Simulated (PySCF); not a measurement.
**One shape, several levels: C2H3BF− (SMILES C#C[BH2-]F)**

Aim: a comparison of 6 runs (HF/STO-3G, HF/3-21G, HF/def2-SVP, M06-2X/STO-3G, PBE/aug-cc-pVDZ, PBE0/cc-pVTZ) of C2H3BF−. The job is set up through a Python script.

Program for the calculation: PySCF 2.14.0.

### 1 Starting point

C2H3BF− has 7 atoms, charge -1, and is taken as a singlet. As SMILES, `C#C[BH2-]F`. The shape is that of a GFN2-xTB optimisation.

Bond lengths: C1–C2 1.203 Å, C2–B3 1.581 Å, B3–F4 1.453 Å, C1–H5 1.060 Å, B3–H6 1.227 Å, B3–H7 1.227 Å. Angles: C1–C2–B3 178.6°, C2–B3–F4 109.8°, C2–C1–H5 179.4°, C2–B3–H6 109.9°, C2–B3–H7 109.9°, F4–B3–H6 108.0°, F4–B3–H7 108.0°, H6–B3–H7 111.2°.

### 2 Energy and forces at HF/STO-3G (run 1)

Contents of input.py:

```python
# C#C[BH2-]F
import pyscf.grad
from pyscf import gto

system = gto.M(
    atom='''
C     -2.244787     2.134294    -1.415821
C     -0.735633     0.720496    -0.469748
B      1.291080    -1.079733     0.787884
F      0.349316    -3.658151     0.826982
H     -3.585925     3.361445    -2.255407
H      1.676414    -0.425944     2.978416
H      3.249554    -1.052426    -0.452325
''',
    unit='bohr',
    charge=-1,
    verbose=4,
    spin=0,
    basis='sto-3g',
    max_memory=1860,
)

calc0 = system.RHF()
calc0.conv_tol = 1e-10
calc0.kernel()
if not calc0.converged:
    calc0 = calc0.newton().run(calc0.mo_coeff, calc0.mo_occ)

etot = calc0.e_tot
print('E = %.10f Eh' % etot)
grad = calc0.Gradients().kernel()
calc0.analyze()
```

Command:

```
$ OMP_NUM_THREADS=1 python input.py
```

What it wrote:

```text
PySCF version 2.14.0

[... 81 lines left out ...]
Two-electron Coulomb Energy =          197.016699830282676
[... 7 lines left out ...]
MO #5   energy= -1.11974062511356  occ= 2
[... 5 lines left out ...]
MO #11  energy= -0.178825663351356 occ= 2
[... 5 lines left out ...]
MO #17  energy= 0.639305216263518  occ= 0
[... 5 lines left out ...]
MO #23  energy= 1.71382034218617   occ= 0
[... 34 lines left out ...]
WARN: System has nonzero charge -1; the dipole moment is origin-dependent.
Location of origin: [0. 0. 0.]

Dipole moment(X, Y, Z, Debye): -1.52539,  2.43613, -1.14396
```

Run time: 1.6 s. Hardware: 1 thread of Intel Xeon at 2.70GHz, shared host; peak memory 0.12 GiB.

### 3 Energy and forces at HF/3-21G (run 2)

Contents of job.py:

```python
import pyscf.grad
from pyscf import gto, scf

molecule = gto.Mole()
molecule.atom = '''
C     -2.244787     2.134294    -1.415821
C     -0.735633     0.720496    -0.469748
B      1.291080    -1.079733     0.787884
F      0.349316    -3.658151     0.826982
H     -3.585925     3.361445    -2.255407
H      1.676414    -0.425944     2.978416
H      3.249554    -1.052426    -0.452325
'''
molecule.max_memory = 1860
molecule.unit = 'bohr'
molecule.verbose = 4
molecule.charge = -1
molecule.basis = '3-21g'
molecule.build()

mf = scf.RHF(molecule)
mf.conv_tol = 1e-10
mf.kernel()
if not mf.converged:
    mf = mf.newton().run(mf.mo_coeff, mf.mo_occ)

e_final = mf.e_tot
print(f'total energy: {e_final:.8f} hartree')
grad = mf.Gradients().kernel()
dip = mf.dip_moment()
pop, q = mf.mulliken_pop()
```

Command:

```
$ OMP_NUM_THREADS=1 python job.py
```

What it wrote:

```text
PySCF version 2.14.0

[... 65 lines left out ...]
converged SCF energy = -200.507803362189
total energy: -200.50780336 hartree
[... 14 lines left out ...]
WARN: System has nonzero charge -1; the dipole moment is origin-dependent.
[... 2 lines left out ...]
Dipole moment(X, Y, Z, Debye): -1.62840,  3.09936, -1.31299
[... 50 lines left out ...]
charge of    6H =     -0.24307
```

Wall time 1.3 s (1 thread of Intel Xeon at 2.70GHz, shared host); peak memory 0.12 GiB.

Runs 3 to 4 aren't shown in full; the table further down has their settings and results.

### 4 Energy and gradient at PBE/aug-cc-pVDZ (run 5)

Contents of calc.py:

```python
from pyscf import gto, dft

mol = gto.M(
    atom='''
C   -1.187890   1.129420  -0.749220
C   -0.389280   0.381270  -0.248580
B    0.683210  -0.571370   0.416930
F    0.184850  -1.935810   0.437620
H   -1.897590   1.778800  -1.193510
H    0.887120  -0.225400   1.576110
H    1.719590  -0.556920  -0.239360
''',
    max_memory=1860,
    charge=-1,
    verbose=4,
    basis='aug-cc-pvdz',
)

mf = dft.RKS(mol, xc='pbe')
mf.grids.level = 5
mf.conv_tol = 1e-10
mf.kernel()
if not mf.converged:
    mf = mf.newton().run(mf.mo_coeff, mf.mo_occ)

e_tot = mf.e_tot
print(f'total energy: {e_tot:.8f} hartree')
grad = mf.nuc_grad_method().kernel()
mf.analyze()
```

Command:

```
$ OMP_NUM_THREADS=1 python calc.py
```

What it wrote:

```text
PySCF version 2.14.0

[... 117 lines left out ...]
MO #9   energy= -0.173511073757893 occ= 2
[... 21 lines left out ...]
MO #31  energy= 0.271854148947071  occ= 0
[... 21 lines left out ...]
MO #53  energy= 0.59525128765554   occ= 0
[... 21 lines left out ...]
MO #75  energy= 1.19396460668631   occ= 0
[... 21 lines left out ...]
MO #97  energy= 1.83557747517297   occ= 0
[... 21 lines left out ...]
MO #119 energy= 4.81107830058095   occ= 0
[... 130 lines left out ...]
WARN: System has nonzero charge -1; the dipole moment is origin-dependent.
Location of origin: [0. 0. 0.]

Dipole moment(X, Y, Z, Debye): -1.37156,  2.75800, -1.13204
```

Wall time 51 s (1 thread of Intel Xeon at 2.70GHz, shared host); peak memory 1.2 GiB.

### 5 Energy and gradient at PBE0/cc-pVTZ (run 6)

Contents of job.py:

```python
# C#C[BH2-]F
from pyscf import gto, dft

mol = gto.Mole()
mol.atom = '''
C     -1.187890     1.129420    -0.749220
C     -0.389280     0.381270    -0.248580
B      0.683210    -0.571370     0.416930
F      0.184850    -1.935810     0.437620
H     -1.897590     1.778800    -1.193510
H      0.887120    -0.225400     1.576110
H      1.719590    -0.556920    -0.239360
'''
mol.basis = 'cc-pvtz'
mol.verbose = 4
mol.charge = -1
mol.spin = 0
mol.max_memory = 1860
mol.build()

mf = dft.RKS(mol)
mf.xc = 'pbe0'
mf.grids.level = 5
mf.conv_tol = 1e-10
mf.kernel()
if not mf.converged:
    mf = mf.newton().run(mf.mo_coeff, mf.mo_occ)

etot = mf.e_tot
print('E(%s) = %.9f' % ('PBE0', etot))
grad = mf.nuc_grad_method().kernel()
mf.analyze()
```

Command:

```
$ OMP_NUM_THREADS=1 python job.py
```

What it wrote:

```text
PySCF version 2.14.0

[... 117 lines left out ...]
MO #17  energy= 0.22143440367645   occ= 0
[... 28 lines left out ...]
MO #46  energy= 1.03044641685371   occ= 0
[... 28 lines left out ...]
MO #75  energy= 2.21017687651209   occ= 0
[... 28 lines left out ...]
MO #104 energy= 3.269967469071     occ= 0
[... 28 lines left out ...]
MO #133 energy= 4.77344391929584   occ= 0
[... 28 lines left out ...]
MO #162 energy= 16.4995544789172   occ= 0
[... 173 lines left out ...]
WARN: System has nonzero charge -1; the dipole moment is origin-dependent.
Location of origin: [0. 0. 0.]

Dipole moment(X, Y, Z, Debye): -1.45576,  2.78859, -1.17647
```

Run time: 72 s. Hardware: 1 thread of Intel Xeon at 2.70GHz, shared host; peak memory 2 GiB.

### 6 The series

```csv
run,level,integration grid,energy (Eh),HOMO energy (eV),LUMO energy (eV),HOMO–LUMO gap (eV),wall time
1,HF/STO-3G,–,-198.813216,-1.47,17.10,18.57,1.6 s
2,HF/3-21G,–,-200.507803,-4.40,11.04,15.44,1.3 s
3,HF/def2-SVP,–,-201.447598,-4.69,9.60,14.29,4.8 s
4,M06-2X/STO-3G,5,-199.888717,1.47,13.10,11.63,10 s
5,PBE/aug-cc-pVDZ,5,-202.510870,-0.59,2.68,3.26,51 s
6,PBE0/cc-pVTZ,5,-202.572876,-1.72,5.78,7.50,72 s
```

### 7 Summary of results

| quantity | value |
| --- | --- |
| run 6: total energy | -202.57288 Eh |
| run 6: HOMO energy | -1.72 eV |
| run 6: LUMO energy | 5.78 eV |
| run 6: HOMO–LUMO gap (to an unbound level, set by the basis) | 7.50 eV |
| run 6: largest force on an atom | 0.989 eV/Å |

In words: The HOMO–LUMO gap runs from 3.26 eV (PBE/aug-cc-pVDZ) to 18.57 eV (HF/STO-3G). The two ends differ in method and basis. The empty levels of an anion lie above zero and hang on the basis. Totals of different functionals can't be ranked against each other. In run 4 the HOMO lies above zero, so the outermost electron may be held by the basis alone. In runs 1, 4 the basis is minimal, so the values are rough. All runs together took 2.3 min, the longest 72 s.
